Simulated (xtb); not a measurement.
# C2H9BSSi (SMILES C[SiH2]BSC): GFN1-xTB

Aim: the vertical ionisation energy of C2H9BSSi at GFN1-xTB, from 2 runs. 

The results are computed with xtb 6.7.1.

18 further runs of the same task are left out: 18 set aside as unsound or not needed.

**1. The molecule**

C2H9BSSi has 14 atoms, charge 0, and is taken as a singlet. As SMILES, `C[SiH2]BSC`. The shape is that of a GFN2-xTB optimisation. This is one conformer, not always the lowest.

Bond lengths: C1–Si2 1.910 Å, Si2–B3 1.968 Å, B3–S4 1.751 Å, S4–C5 1.832 Å, C1–H6 1.085 Å, C1–H7 1.087 Å, C1–H8 1.087 Å, Si2–H9 1.474 Å, Si2–H10 1.480 Å, B3–H11 1.174 Å, C5–H12 1.085 Å, C5–H13 1.085 Å, C5–H14 1.085 Å. Some angles: C1–Si2–B3 110.2°, Si2–B3–S4 126.2°, B3–S4–C5 106.1°, C1–Si2–H9 106.8°, C1–Si2–H10 105.9°, B3–Si2–H9 113.4°, B3–Si2–H10 115.6°, Si2–C1–H6 111.2°, Si2–C1–H7 112.0°, Si2–C1–H8 110.8°.

**2. Energy and gradient at GFN1-xTB**

struc.tmol

```
$coord
     -2.832113645715      1.781936146477      2.004640370264  c
      0.718020338313      1.128431058059      2.035461803357  si
      1.374076556999     -2.452788920719      1.275584031384  b
      1.626033741195     -3.795212565131     -1.737470890765  s
      1.227679474124     -1.191547910622     -3.983882821414  c
     -3.223513720648      3.759950275645      2.375763683880  h
     -3.686666696532      1.308257396078      0.197929914293  h
     -3.789751256631      0.675766062166      3.445140800544  h
      1.662448763617      1.918941290512      4.533830918202  h
      1.851137917161      2.967871570509      0.258363355759  h
      1.605322342870     -3.970352382361      2.876219853464  h
     -0.566880042865     -0.259289321560     -3.650686311120  h
      2.772984115276      0.137931109836     -3.766753289694  h
      1.261222112836     -2.009874911629     -5.864122520894  h
$end
```

The run is started by

```sh
xtb struc.tmol --gfn 1 --uhf 0 --grad > xtb.out 2> xtb.err
```

Output:

```text
* xtb version 6.7.1
[...]
          :  # basis functions                  50          :
[...]
          :  # electrons                        30          :
[...]
          :  Hamiltonian                  GFN1-xTB          :
[...]
          :  net charge                          0          :
          :  unpaired electrons                  0          :
[...]
   *** convergence criteria satisfied after 10 iterations ***
[...]
         ::                     SUMMARY                     ::
         :::::::::::::::::::::::::::::::::::::::::::::::::::::
         :: total energy             -16.042075453035 Eh    ::
         :: gradient norm              0.033035808945 Eh/a0 ::
         :: HOMO-LUMO gap              3.329160538559 eV    ::
         ::.................................................::
         :: SCC energy               -16.220058075228 Eh    ::
         :: -> electrostatic           0.005153001771 Eh    ::
         :: repulsion energy           0.183569632389 Eh    ::
         :: dispersion energy         -0.005587010196 Eh    ::
         :: halogen bond corr.         0.000000000000 Eh    ::
         :: add. restraining           0.000000000000 Eh    ::
         :: total charge               0.000000000000 e     ::
         :::::::::::::::::::::::::::::::::::::::::::::::::::::
[...]
        15        2.0000           -0.4097714             -11.1504 (HOMO)
        16                         -0.2874270              -7.8213 (LUMO)
[...]
     #   Z sym  total        # sym  WBO       # sym  WBO       # sym  WBO
 ---------------------------------------------------------------------------
     1   6 c    3.949 --     2 si   1.066     7 h    0.939     8 h    0.938
                             6 h    0.937
     2  14 si   4.252 --     1 c    1.066     3 b    0.989     9 h    0.930
                            10 h    0.928
     3   5 b    3.372 --     4 s    1.357     2 si   0.989    11 h    0.914
     4  16 s    2.456 --     3 b    1.357     5 c    0.961
     5   6 c    3.986 --    14 h    0.990    13 h    0.986    12 h    0.985
                             4 s    0.961
     6   1 h    0.998 --     1 c    0.937
     7   1 h    0.999 --     1 c    0.939
     8   1 h    0.998 --     1 c    0.938
     9   1 h    0.989 --     2 si   0.930
    10   1 h    0.989 --     2 si   0.928
[...]
          | TOTAL ENERGY              -16.042075453035 Eh   |
          | GRADIENT NORM               0.033035808945 Eh/α |
          | HOMO-LUMO GAP               3.329160538559 eV   |
           -------------------------------------------------
[...]
```

Standard error:

```text
normal termination of xtb
```

Wall time 0.059 s (1 thread of Intel Xeon Platinum 8259CL at 2.50GHz (Skylake/Cascade Lake), shared host).

**3. The doublet cation at the same level**

coord

```
$coord angs
    -1.4986900     0.9429600     1.0608100  C
     0.3799600     0.5971400     1.0771200  Si
     0.7271300    -1.2979600     0.6750100  B
     0.8604600    -2.0083400    -0.9194300  S
     0.6496600    -0.6305400    -2.1081800  C
    -1.7058100     1.9896800     1.2572000  H
    -1.9509000     0.6923000     0.1047400  H
    -2.0054500     0.3576000     1.8230900  H
     0.8797300     1.0154600     2.3992000  H
     0.9795800     1.5705300     0.1367200  H
     0.8495000    -2.1010200     1.5220300  H
    -0.2999800    -0.1372100    -1.9318600  H
     1.4674000     0.0729900    -1.9932800  H
     0.6674100    -1.0635800    -3.1031600  H
$end
```

The run is started by

```sh
xtb --chrg 1 --uhf 1 --gfn 1 --grad -- coord > out.txt
```

Output:

```text
* xtb version 6.7.1
[...]
          :  # basis functions                  50          :
[...]
          :  # electrons                        29          :
[...]
          :  Hamiltonian                  GFN1-xTB          :
[...]
          :  net charge                          1          :
          :  unpaired electrons                  1          :
[...]
   *** convergence criteria satisfied after 13 iterations ***
[...]
         ::                     SUMMARY                     ::
         :::::::::::::::::::::::::::::::::::::::::::::::::::::
         :: total energy             -15.535924533871 Eh    ::
         :: gradient norm              0.067190708369 Eh/a0 ::
         :: HOMO-LUMO gap              2.995020311491 eV    ::
         ::.................................................::
         :: SCC energy               -15.713907156069 Eh    ::
         :: -> electrostatic           0.094750269429 Eh    ::
         :: repulsion energy           0.183569632394 Eh    ::
         :: dispersion energy         -0.005587010196 Eh    ::
         :: halogen bond corr.         0.000000000000 Eh    ::
         :: add. restraining           0.000000000000 Eh    ::
         :: total charge               1.000000000468 e     ::
         :::::::::::::::::::::::::::::::::::::::::::::::::::::
[...]
        15        1.0000           -0.6033526             -16.4181 (HOMO)
        16                         -0.4932876             -13.4230 (LUMO)
[...]
     #   Z sym  total        # sym  WBO       # sym  WBO       # sym  WBO
 ---------------------------------------------------------------------------
     1   6 C    3.971 --     2 Si   1.040     7 H    0.926     8 H    0.922
                             6 H    0.899
     2  14 Si   3.973 --     1 C    1.040    10 H    0.902     9 H    0.901
                             3 B    0.699     4 S    0.128
     3   5 B    3.216 --     4 S    1.470    11 H    0.875     2 Si   0.699
     4  16 S    2.589 --     3 B    1.470     5 C    0.910     2 Si   0.128
     5   6 C    3.942 --    12 H    0.978    14 H    0.978    13 H    0.975
                             4 S    0.910
     6   1 H    0.984 --     1 C    0.899
     7   1 H    0.992 --     1 C    0.926
     8   1 H    0.989 --     1 C    0.922
     9   1 H    0.991 --     2 Si   0.901
    10   1 H    0.991 --     2 Si   0.902
[...]
          | TOTAL ENERGY              -15.535924533871 Eh   |
          | GRADIENT NORM               0.067190708369 Eh/α |
          | HOMO-LUMO GAP               2.995020311491 eV   |
           -------------------------------------------------
[...]
```

Standard error:

```text
normal termination of xtb
```

Run time: 0.059 s. Hardware: 1 thread of Intel Xeon Platinum 8259CL at 2.50GHz (Skylake/Cascade Lake), shared host.

**4. Outcome**

Level: GFN1-xTB.

```
                                          quantity          value
                    singlet C2H9BSSi: total energy   -16.04208 Eh
                   singlet C2H9BSSi: dipole moment         1.63 D
                     singlet C2H9BSSi: HOMO energy      -11.15 eV
                     singlet C2H9BSSi: LUMO energy       -7.82 eV
                   singlet C2H9BSSi: HOMO–LUMO gap        3.33 eV
               singlet C2H9BSSi: dispersion energy  -14.67 kJ/mol
        singlet C2H9BSSi: largest force on an atom     0.698 eV/Å
                      doublet cation: total energy   -15.53592 Eh
       doublet cation: HOMO energy (partly filled)      -16.42 eV
                       doublet cation: LUMO energy      -13.42 eV
                 doublet cation: dispersion energy  -14.67 kJ/mol
          doublet cation: largest force on an atom     2.160 eV/Å
vertical ionisation energy (to the doublet cation)      13.773 eV
```

The vertical ionisation energy comes to 13.77 eV (318 kcal/mol). The largest force (singlet C2H9BSSi) is 0.70 eV/Å: the shape isn't a stationary point for this species at this level. No empirical shift is applied, and without it xTB methods put this difference several eV too high. Mulliken charges (singlet C2H9BSSi) run from -0.20 on C1 to +0.14 on Si2.
